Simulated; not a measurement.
# Ta16N12 defect cell: relaxing cell and atoms

Aim: for Ta16N12 defect cell, one run (relaxing cell and atoms).

Computed with an electronic-structure code (DFT PBE, scalar-relativistic, plane waves, PAW, unless a step's input says otherwise).

## 1. Starting point

It takes space group Fmm2 (No. 42, orthorhombic). Conventional cell: a = 8.800 Å, b = 12.445 Å, c = 12.445 Å, α = 90.00°, β = 90.00°, γ = 90.00°. Ta (site symmetry m) is surrounded by 3 N at 2.20 Å. Ta (site symmetry 1) has 4 N at 2.20 Å as nearest neighbours. Ta (site symmetry mm2) has 4 N at 2.20 Å as nearest neighbours. Ta (site symmetry 1) is surrounded by 5 N at 2.20 Å. Ta (site symmetry mm2) is surrounded by 6 N at 2.20 Å. Ta (site symmetry m) has 5 N at 2.20 Å as nearest neighbours. Only part of the 14 independent sites is listed.

As a file:

```cif
data_structure
_symmetry_space_group_name_H-M 'Fmm2'
_symmetry_Int_Tables_number 42
_cell_length_a 8.8000
_cell_length_b 12.4451
_cell_length_c 12.4451
_cell_angle_alpha 90.000
_cell_angle_beta 90.000
_cell_angle_gamma 90.000
_cell_volume 1362.94
loop_
_atom_site_label
_atom_site_type_symbol
_atom_site_symmetry_multiplicity
_atom_site_Wyckoff_symbol
_atom_site_fract_x
_atom_site_fract_y
_atom_site_fract_z
_atom_site_occupancy
Ta1 Ta 8 c 0.50000 0.75000 0.50000 1
Ta2 Ta 16 e 0.25000 0.62500 0.37500 1
Ta3 Ta 4 a 0.00000 0.50000 0.25000 1
Ta4 Ta 16 e 0.75000 0.62500 0.62500 1
Ta5 Ta 4 a 0.50000 0.50000 0.50000 1
Ta6 Ta 4 a 0.50000 0.50000 0.25000 1
Ta7 Ta 8 c 0.00000 0.25000 0.25000 1
Ta8 Ta 4 a 0.50000 0.00000 0.50000 1
N1 N 8 b 0.25000 0.25000 0.25000 1
N2 N 8 c 0.50000 0.12500 0.62500 1
N3 N 8 d 0.75000 0.50000 0.50000 1
N4 N 8 c 0.50000 0.37500 0.37500 1
N5 N 8 d 0.25000 0.00000 0.25000 1
N6 N 8 c 0.50000 0.37500 0.62500 1
```

## 2. Relaxing cell and atoms: Ta16N12 defect cell, no spin

input.yaml reads:

```yaml
crystal:
  lattice:
    - [-4.4, 4.4, 4.4]
    - [4.4, -4.4, 4.4]
    - [4.4, 4.4, -4.4]
  atoms:
    - { symbol: Ta, position: [0.0, 0.25, 0.75] }
    - { symbol: Ta, position: [0.0, 0.5, 0.5] }
    - { symbol: Ta, position: [0.0, 0.75, 0.25] }
    - { symbol: Ta, position: [0.25, 0.0, 0.75] }
    - { symbol: Ta, position: [0.0, 0.0, 0.0] }
    - { symbol: Ta, position: [0.25, 0.25, 0.5] }
    - { symbol: Ta, position: [0.25, 0.5, 0.25] }
    - { symbol: Ta, position: [0.5, 0.75, 0.75] }
    - { symbol: Ta, position: [0.25, 0.75, 0.0] }
    - { symbol: Ta, position: [0.5, 0.0, 0.5] }
    - { symbol: Ta, position: [0.5, 0.25, 0.25] }
    - { symbol: Ta, position: [0.75, 0.5, 0.75] }
    - { symbol: Ta, position: [0.5, 0.5, 0.0] }
    - { symbol: Ta, position: [0.75, 0.75, 0.5] }
    - { symbol: Ta, position: [0.75, 0.0, 0.25] }
    - { symbol: Ta, position: [0.75, 0.25, 0.0] }
    - { symbol: "N", position: [0.5, 0.75, 0.25] }
    - { symbol: "N", position: [0.5, 0.0, 0.0] }
    - { symbol: "N", position: [0.5, 0.25, 0.75] }
    - { symbol: "N", position: [0.5, 0.5, 0.5] }
    - { symbol: "N", position: [0.75, 0.75, 0.0] }
    - { symbol: "N", position: [0.75, 0.0, 0.75] }
    - { symbol: "N", position: [0.0, 0.25, 0.25] }
    - { symbol: "N", position: [0.0, 0.75, 0.75] }
    - { symbol: "N", position: [0.25, 0.0, 0.25] }
    - { symbol: "N", position: [0.0, 0.0, 0.5] }
    - { symbol: "N", position: [0.25, 0.5, 0.75] }
    - { symbol: "N", position: [0.25, 0.75, 0.5] }
scf:
  occupations: { method: gaussian, width: 0.1 }
output:
  forces: true
  stress: false
  eigenvalues: true
  write_density: true
  write_potential: true
  elf: true
  volumetric_format: npy
hamiltonian:
  xc: pbe
relax:
  f_tol: 0.01
  max_steps: 60
  cell: { stress_tol: 0.05 }
kpoints:
  mp_grid: { grid: [6, 6, 6] }
```

Started as:

```console
$ dft run input.yaml --threads 8 --pin off --max-ram 14336MiB --backend cpu --events-out ev --progress --plain --runs-dir out
```

Output:

```text
Warning: RAYON_NUM_THREADS=8 ignored (pool sized by the plan → 8); use --threads N
Engine: dft, aarch64-unknown-linux-gnu
Pseudopotentials: kind: paw
Pseudopotential: Ta, paw, valence charge 13, recommended cutoff 420 eV (normal), Ta.paw
Pseudopotential: N, paw, valence charge 5, recommended cutoff 420 eV (normal), N.paw
Functional definition: PBE
  parameter kappa = 0.804
  parameter beta = 0.06672455060314922
  exchange = pbe_x(kappa = kappa, mu = beta*pi^2/3)
  correlation = pbe_c(beta = beta)
Crystal: 28 atoms, lattice volume = 340.736 Å³
Basis set: ecut = 420 eV, 6699 PW (Γ), exchange–correlation on 108×108×108 points (8 copies of the dense FFT grid, shifted against one another)
Bands: 162, of which v1, the nominal top of the filled ones, is band 134 counted from 1 (133 counted from 0)
Symmetry: 4 space group operations
Space group: Fmm2 (ITA 42), of the structure as read, at distance tolerance 7.0e-5 Å
k-points: 46 of 216 (time reversal used)
Non-local potential: Ta, projectors of the file, l = 0: 3, l = 1: 2, l = 2: 2, l = 3: 1
Non-local potential: N, projectors of the file, l = 0: 2, l = 1: 2, l = 2: 1
PAW form: soft (Blöchl's): semilocal exchange-correlation on the pseudo side does not see the compensation charge
PAW one-centre angular grid: Ta, 590 points (default); XC on 64 Gauss nodes
PAW one-centre angular grid: N, 110 points (default); XC on 64 Gauss nodes
Initial density: superposition of atomic densities (neutral atoms: chi_scale 0, normalization atom), corrected by the library's trained network
Initial wavefunctions: pseudopotential atomic-orbital guess
Functional: x = pbe(κ = 0.804, μ = 0.2195149727645171), c = pbe(β = 0.06672455060314922)
SCF iter   1: F=—  HF=-163547.413166 eV  |F-HF|=—  |Δ(HF+E_count)|=         —  Δρ=1.06e-2  dr2=1.42e0  ethr=1.77e-3  ⟨swp⟩=6.0  Hψ=28884  notcnv=0
preconditioner: auto → Kerker (q_TF=auto, 2.621 Å⁻¹)  [metal: Δε(μ)=0.009 eV  Ē_g=8.669 eV  σ=0.100 eV  W_gap=0.05  n_scr=86 (ndim 8)  ℏωp=23.8 eV  f_vac=0.000  D(μ)=13.05/eV (n_scr^D=86)]
SCF iter   2: F=—  HF=-163547.269227 eV  |F-HF|=—  |Δ(HF+E_count)|=   1.44e-1  Δρ=4.30e-3  dr2=1.75e-1  ethr=5.29e-4  ⟨swp⟩=1.1  Hψ=8614  notcnv=0  defer=21
SCF iter   3: F=—  HF=-163547.247336 eV  |F-HF|=—  |Δ(HF+E_count)|=   2.19e-2  Δρ=1.86e-3  dr2=2.92e-2  ethr=6.55e-5  ⟨swp⟩=2.0  Hψ=7449  notcnv=0  defer=21
SCF iter   4: F=—  HF=-163547.241997 eV  |F-HF|=—  |Δ(HF+E_count)|=   5.34e-3  Δρ=7.67e-4  dr2=2.23e-3  ethr=1.09e-5  ⟨swp⟩=2.0  Hψ=9456  notcnv=0  defer=21
SCF iter   5: F=—  HF=-163547.241487 eV  |F-HF|=—  |Δ(HF+E_count)|=   5.10e-4  Δρ=2.06e-4  dr2=1.36e-4  ethr=8.32e-7  ⟨swp⟩=2.0  Hψ=9851  notcnv=0  defer=21
SCF iter   6: F=—  HF=-163547.241459 eV  |F-HF|=—  |Δ(HF+E_count)|=   2.82e-5  Δρ=4.75e-5  dr2=1.34e-5  ethr=5.06e-8  ⟨swp⟩=2.0  Hψ=9562  notcnv=0  defer=21
SCF iter   7: F=—  HF=-163547.241235 eV  |F-HF|=—  |Δ(HF+E_count)|=   2.24e-4  Δρ=1.69e-5  dr2=1.05e-6  ethr=5.01e-9  ⟨swp⟩=2.2  Hψ=9838  notcnv=0  defer=554
SCF iter   8: F=—  HF=-163547.241235 eV  |F-HF|=—  |Δ(HF+E_count)|=   1.19e-7  Δρ=5.81e-6  dr2=2.00e-7  ethr=3.73e-11  ⟨swp⟩=17.4  Hψ=56678  notcnv=0
SCF iter   9: F=-163547.241235 eV  HF=-163547.241235 eV  |F-HF|=1.09e-8  |Δ(HF+E_count)|=   3.01e-8  Δρ=2.20e-6  dr2=1.48e-8  ethr=3.73e-11  ⟨swp⟩=8.7  Hψ=42252  notcnv=0
SCF 1 converged in 9 iterations: F = -163547.241235 eV  dr2 = 1.48e-8
relax step   1: F+E_penalty+E_count = -163547.24123498 eV  Δ(F+E_penalty+E_count) = +0.000e0 eV  max|allowed force component| = 1.364e0 eV/Å  Δτ_max = 0.0000 Å  P = -4.383 GPa  Ω = 340.736 Å³  (9 SCF iters, dr2 threshold 1.00e-7 eV, accepted)
[... from here on, the SCF cycles and remarks between the steps are left out, and one step in 2 is shown ...]
relax step   2: F+E_penalty+E_count = -163547.95688795 eV  Δ(F+E_penalty+E_count) = -7.157e-1 eV  max|allowed force component| = 8.061e-1 eV/Å  Δτ_max = 0.1787 Å  P = +14.065 GPa  Ω = 320.368 Å³  energy of the carried Pulay correction = +5.069e-2 eV  (8 SCF iters, dr2 threshold 2.80e-6 eV, accepted)
relax step   4: F+E_penalty+E_count = -163548.75306197 eV  Δ(F+E_penalty+E_count) = -1.282e-1 eV  max|allowed force component| = 3.764e-1 eV/Å  Δτ_max = 0.0313 Å  P = +1.365 GPa  Ω = 332.626 Å³  energy of the carried Pulay correction = +1.982e-2 eV  (6 SCF iters, dr2 threshold 2.80e-6 eV, accepted)
relax step   6: F+E_penalty+E_count = -163548.83275253 eV  Δ(F+E_penalty+E_count) = -6.717e-2 eV  max|allowed force component| = 1.875e-1 eV/Å  Δτ_max = 0.0559 Å  P = -0.155 GPa  Ω = 334.627 Å³  energy of the carried Pulay correction = +1.488e-2 eV  (6 SCF iters, dr2 threshold 2.80e-6 eV, accepted)
relax step   8: F+E_penalty+E_count = -163548.84374999 eV  Δ(F+E_penalty+E_count) = -5.908e-3 eV  max|allowed force component| = 3.177e-2 eV/Å  Δτ_max = 0.0119 Å  P = +0.007 GPa  Ω = 334.451 Å³  energy of the carried Pulay correction = +1.531e-2 eV  (6 SCF iters, dr2 threshold 1.14e-6 eV, accepted)
relax step  10: F+E_penalty+E_count = -163548.84446123 eV  Δ(F+E_penalty+E_count) = -6.262e-5 eV  max|allowed force component| = 5.282e-3 eV/Å  Δτ_max = 0.0018 Å  P = +0.001 GPa  Ω = 334.467 Å³  energy of the carried Pulay correction = +1.528e-2 eV  (6 SCF iters, dr2 threshold 1.02e-8 eV, accepted)
relax step  12: F+E_penalty+E_count = -163548.83111931 eV  Δ(F+E_penalty+E_count) = -1.943e-4 eV  max|allowed force component| = 1.379e-3 eV/Å  Δτ_max = 0.0006 Å  P = -0.007 GPa  Ω = 334.398 Å³  energy of the carried Pulay correction = +1.666e-4 eV  (5 SCF iters, dr2 threshold 1.42e-8 eV, accepted)
relax step  13: F+E_penalty+E_count = -163548.83097436 eV  Δ(F+E_penalty+E_count) = +1.450e-4 eV  max|allowed force component| = 1.372e-3 eV/Å  Δτ_max = 0.0000 Å  P = -0.008 GPa  Ω = 334.398 Å³  stress off target by 1.09e-2 GPa  SCF on the basis re-selected at this cell (its energy is not comparable with the rows above)  (5 SCF iters)
[... 1 line left out ...]
SCF converged after 5 iterations
Free energy (F): -163548.830974 eV
Harris-Foulkes:  -163548.830974 eV  (|F-HF|=0.00e0)
Internal energy: -163548.782764 eV  (E = F + TS)
E sigma→0 (E₀):  -163548.806869 eV
Entropy (-TS):   -0.048210 eV (-1.722 meV/atom)
Fermi energy:    20.283917 eV
--- Per-component energies (eV) ---
  E_band       = -1093.215586
  E_kinetic    = 7457.769398
  E_local      = -9617.665231  (includes V_loc(G=0)·N_el)
  E_nonlocal   = 774.631034
  E_hartree    = 3268.931177
  E_xc         = -4232.231392
  E_vxc        = -4203.487426  (∫ρ·V_xc dr)
  E_paw        = -135876.329373  (= ΣΔE_a)
  E_vpaw       = -2042.328387  (= ΣTr[D̂ρ^β])
  E_aug_tail   = 0.003294  (compensation charges beyond the density's cutoff)
  E_ewald      = -25323.891671
  E_smearing   = -0.048210  (= −TS)
  E_closure    = 0.000000  (closes the sum)
  Σ components = -163548.830974   (vs F -163548.830974, Δ=0.00e0)
--- Forces (eV/Å), atoms counted from 1 ---
  atom   1  Ta     0.00133370     0.00000000     0.00011712
  atom   2  Ta    -0.00034974    -0.00008864     0.00054368
  atom   3  Ta    -0.00074099     0.00000000    -0.00074099
  atom   4  Ta     0.00023596    -0.00087130    -0.00021991
  atom   5  Ta    -0.00021991     0.00087130     0.00023596
  atom   6  Ta    -0.00115778     0.00000000    -0.00115778
  atom   7  Ta     0.00054368    -0.00008864    -0.00034974
  atom   8  Ta     0.00070016    -0.00000000     0.00070016
  atom   9  Ta    -0.00038811     0.00000000     0.00015319
  atom  10  Ta    -0.00021991    -0.00087130     0.00023596
  atom  11  Ta     0.00011712    -0.00000000     0.00133370
  atom  12  Ta     0.00054368     0.00008864    -0.00034974
  atom  13  Ta    -0.00034974     0.00008864     0.00054368
  atom  14  Ta     0.00015319    -0.00000000    -0.00038811
  atom  15  Ta     0.00023596     0.00087130    -0.00021991
  atom  16  Ta    -0.00082759     0.00000000    -0.00082759
  atom  17  N      0.00047426     0.00000000     0.00047426
  atom  18  N      0.00114147     0.00000000    -0.00029582
  atom  19  N      0.00016970     0.00137211     0.00016970
  atom  20  N     -0.00039647     0.00000000     0.00009350
  atom  21  N      0.00017696     0.00027038     0.00017696
  atom  22  N     -0.00029582     0.00000000     0.00114147
  atom  23  N      0.00016970    -0.00137211     0.00016970
  atom  24  N      0.00047426    -0.00000000     0.00047426
  atom  25  N     -0.00063805     0.00000000    -0.00115452
  atom  26  N     -0.00115452     0.00000000    -0.00063805
  atom  27  N      0.00009350    -0.00000000    -0.00039647
  atom  28  N      0.00017696    -0.00027038     0.00017696
  max |Σ_I F_I| component: 1.65e-6 eV/Å
--- Stress (GPa, compression-positive) ---
       -0.008256       0.000000       0.002685
        0.000000      -0.006207       0.000000
        0.002685       0.000000      -0.008256
  P = ⅓ Tr σ = -0.0076 GPa (-0.076 kbar)
--- Band table (eV; the first three rows and the last of 46) ---
[... 4 lines left out ...]
--- Relaxed structure (11 steps of the walk, 11 accepted, 2 SCFs on fresh bases) ---
  F+E_penalty+E_count = -163548.83097436 eV   max|allowed force component| = 1.372e-3 eV/Å   (the final SCF, on the basis selected at the relaxed cell)
  cell:  # Å, volume = 334.3985 Å³
    - [-4.357075122616862, 4.367755967195919, 4.357075122616862]
    - [4.392895607391012, -4.367755967195919, 4.392895607391012]
    - [4.357075122616862, 4.367755967195919, -4.357075122616862]
  atoms:
    - { symbol: Ta, position: [0.0005226573534218293, 0.2544203272560896, 0.7538976699026679] }
    - { symbol: Ta, position: [-0.009714735485143077, 0.49541232226648874, 0.49134753696041444] }
    - { symbol: Ta, position: [-0.011821534195267186, 0.7263569316094659, 0.23817846580473293] }
    - { symbol: Ta, position: [0.2503917556247033, 0.02161361677069709, 0.7719380758072567] }
    - { symbol: Ta, position: [0.02122186114599381, 0.021613616770697067, -0.0003244590365595306] }
    - { symbol: Ta, position: [0.24742148966019342, 0.2448429793203868, 0.49742148966019345] }
    - { symbol: Ta, position: [0.24134753696041425, 0.49541232226648857, 0.240285264514857] }
    - { symbol: Ta, position: [0.503085986632423, 0.756171973264846, 0.7530859866324231] }
    - { symbol: Ta, position: [0.22553576907591072, 0.7231674301224468, -0.0023683389534642266] }
    - { symbol: Ta, position: [0.5219380758072566, 0.021613616770697067, 0.5003917556247033] }
    - { symbol: Ta, position: [0.5038976699026678, 0.2544203272560896, 0.2505226573534219] }
    - { symbol: Ta, position: [0.7551270577516316, 0.49541232226648846, 0.7540647853060743] }
    - { symbol: Ta, position: [0.5040647853060743, 0.49541232226648857, 0.005127057751631461] }
    - { symbol: Ta, position: [0.7476316610465359, 0.7231674301224468, 0.4755357690759109] }
    - { symbol: Ta, position: [0.7496755409634407, 0.02161361677069709, 0.2712218611459941] }
    - { symbol: Ta, position: [0.7528140855406303, 0.25562817108126046, 0.002814085540630168] }
    - { symbol: N, position: [0.5005500865000797, 0.7511001730001592, 0.2505500865000795] }
    - { symbol: N, position: [0.49304117851509544, -0.00955751923623388, -0.002598697751329226] }
    - { symbol: N, position: [0.494893010597512, 0.24283486402713814, 0.744893010597512] }
    - { symbol: N, position: [0.5001461130852974, 0.5071794707609063, 0.5070333576756089] }
    - { symbol: N, position: [0.751579259347512, 0.7597865473427236, 0.0015792593475117828] }
    - { symbol: N, position: [0.7474013022486711, -0.009557519236233818, 0.7430411785150957] }
    - { symbol: N, position: [-0.0020581465703737676, 0.24283486402713814, 0.2479418534296263] }
    - { symbol: N, position: [0.00055008650007947, 0.7511001730001592, 0.7505500865000797] }
    - { symbol: N, position: [0.24487375417637047, -0.004483198985579929, 0.2506430468380497] }
    - { symbol: N, position: [0.0006430468380495824, -0.004483198985580028, 0.4948737541763705] }
    - { symbol: N, position: [0.2570333576756089, 0.5071794707609064, 0.7501461130852976] }
    - { symbol: N, position: [0.2582072879952114, 0.7597865473427237, 0.5082072879952118] }
```

Wall time 23 min (8 threads of Arm Neoverse N1, shared host); peak memory 3.3 GiB.

Step by step:

| step | E - E(step 1) (eV/cell) | largest force component (eV/Å) | pressure (GPa) | volume (Å³) |
| --- | --- | --- | --- | --- |
| 1 | 0.0000 | 1.3642 | -4.38 | 340.74 |
| 2 | -0.7157 | 0.8061 | 14.06 | 320.37 |
| 3 | -1.3836 | 0.6284 | 2.40 | 331.51 |
| 4 | -1.5118 | 0.3764 | 1.37 | 332.63 |
| 5 | -1.5244 | 0.3901 | 0.56 | 334.26 |
| 6 | -1.5915 | 0.1875 | -0.16 | 334.63 |
| 7 | -1.5966 | 0.1090 | 0.01 | 334.52 |
| 8 | -1.6025 | 0.0318 | 0.01 | 334.45 |
| 9 | -1.6032 | 0.0128 | 0.00 | 334.47 |
| 10 | -1.6032 | 0.0053 | 0.00 | 334.47 |
| 11 | -1.5897 | 0.0051 | -0.07 | 334.47 |
| 12 | -1.5899 | 0.0014 | -0.01 | 334.40 |
| 13 | -1.5897 | 0.0014 | -0.01 | 334.40 |

Step 1 is the start. Steps 11, 13 each repeat the geometry before them on a plane-wave basis chosen anew, so the energy can jump there without any move.

|  | before | after | change |
| --- | --- | --- | --- |
| a (Å) | 7.621 | 7.553 | -0.9 % |
| b (Å) | 7.621 | 7.594 | -0.4 % |
| c (Å) | 7.621 | 7.553 | -0.9 % |
| α (°) | 109.47 | 109.43 | 0.0 % |
| β (°) | 109.47 | 109.34 | -0.1 % |
| γ (°) | 109.47 | 109.43 | 0.0 % |
| volume (Å³/atom) | 12.17 | 11.94 | -1.9 % |
| shortest distance (Å) | 2.200 | 2.139 | -2.8 % |
| space group (0.01 Å) | Fmm2 | Fmm2 | same |

The run keeps the 4 symmetry operations of the start, so it could not have lowered the symmetry.

Density in a lattice plane of the grid's cell (edges 7.59 and 7.55 Å, at 0.503 of the third edge), which holds Ta and N.

Values in e/Å³, 12 rows by 12 columns:
```
1.34 0.38 0.22 0.29 0.41 2.19 2.81 0.43 0.20 0.24 0.44 1.19
0.23 0.19 0.46 1.49 1.02 0.37 0.23 0.20 0.55 3.07 2.50 0.43
0.13 0.24 1.59 3.58 1.37 0.24 0.14 0.22 2.68 3.58 3.30 0.26
0.20 0.37 1.18 1.51 0.43 0.20 0.26 0.41 1.88 2.95 0.64 0.20
2.24 2.17 0.45 0.28 0.21 0.42 1.70 1.45 0.42 0.23 0.19 0.32
3.74 3.87 0.37 0.20 0.24 1.26 3.54 1.71 0.25 0.12 0.18 2.08
3.77 1.04 0.27 0.29 0.36 0.86 1.29 0.42 0.19 0.23 0.35 1.94
0.37 0.28 0.60 2.99 2.27 0.38 0.26 0.22 0.44 1.52 1.17 0.43
0.20 0.28 2.79 3.57 3.25 0.34 0.24 0.28 1.43 3.58 1.56 0.27
0.26 0.38 1.99 3.12 0.73 0.29 0.36 0.40 1.04 1.46 0.43 0.19
1.64 1.06 0.37 0.33 0.28 0.77 3.55 2.14 0.36 0.22 0.17 0.45
3.51 1.26 0.26 0.23 0.35 3.55 3.21 2.75 0.21 0.12 0.24 1.70
```
Columns run along the first of these edges and rows up along the second, over one cell in 12 and 12 even steps from the bottom left corner. Atoms in the plane (fractional): Ta at (0.76, 0.75), Ta at (0.02, 0.50), Ta at (0.25, 0.25), Ta at (0.50, 0.01), N at (0.75, 0.25), N at (0.99, 1.00), N at (0.24, 0.74), N at (0.51, 0.51).

ELF in the same plane.

Ten even steps from ' ' (0.01) to '@' (0.80):
```
##@@%%==::--==--::==%%####%%++..........==%%@@%%
@@##==::::--====::::++####--..::::....::::==%%@@
++--::::++%%@@@@##--::::::..::::..==##%%**----++
::..::++@@@@##%%@@##--::........++%%****%%++..::
....--%%@@++..**@@##==::......--%%**  ==%%++....
....--%%@@####@@%%==::::::::..--%%##**%%**::....
..::::==%%@@@@##==::::--++**==::==####++........
**##++::::++++--::::==%%@@@@@@++::............::
%%##%%++..::----::==%%@@****@@%%==..........--%%
..--%%**::====----**@@**  ==@@%%==........::%%##
==##%%----==--::--**@@@@%%@@@@++::....::..--%%##
%%**--::----::::..::##@@@@##==::::--++**--::++%%
--------::++##%%**::::====--::::==%%@@@@%%==..::
--====::++%%****%%++..--==--::==%%@@**##@@##--::
====::==%%++  ==%%++--++**==--##@@**..++@@##----
--::..==%%##**%%**--++**++----##@@%%##@@%%==::::
++++--::++####++--==++----::..--%%@@@@%%==::..--
@@@@%%--..::::--++==::++%%%%++::--++++--..::++%%
**%%@@**----++##++--##%%++##%%==..::....::++@@@@
  **@@**--==****--++@@--  **%%--........==%%@@==
```
Columns run along the first of these edges and rows up along the second, over one cell in 24 and 20 even steps from the bottom left corner. Atoms in the plane (fractional): Ta at (0.76, 0.75), Ta at (0.02, 0.50), Ta at (0.25, 0.25), Ta at (0.50, 0.01), N at (0.75, 0.25), N at (0.99, 1.00), N at (0.24, 0.74), N at (0.51, 0.51).

Both are smooth fields of the valence electrons: close to the nuclei they are not physical.

Maxima of ELF outside the ion cores: 0.84 in the shell around N, 0.6 Å from N; 0.66 between the atoms, 1.7 Å from Ta.

## 3. Results

| step | energy (eV) | gap on the mesh (eV) | time |
| --- | --- | --- | --- |
| 2 | -163548.807 | 0.00 | 23 min |

**Reading.** The runs treat Ta without spin-orbit coupling.
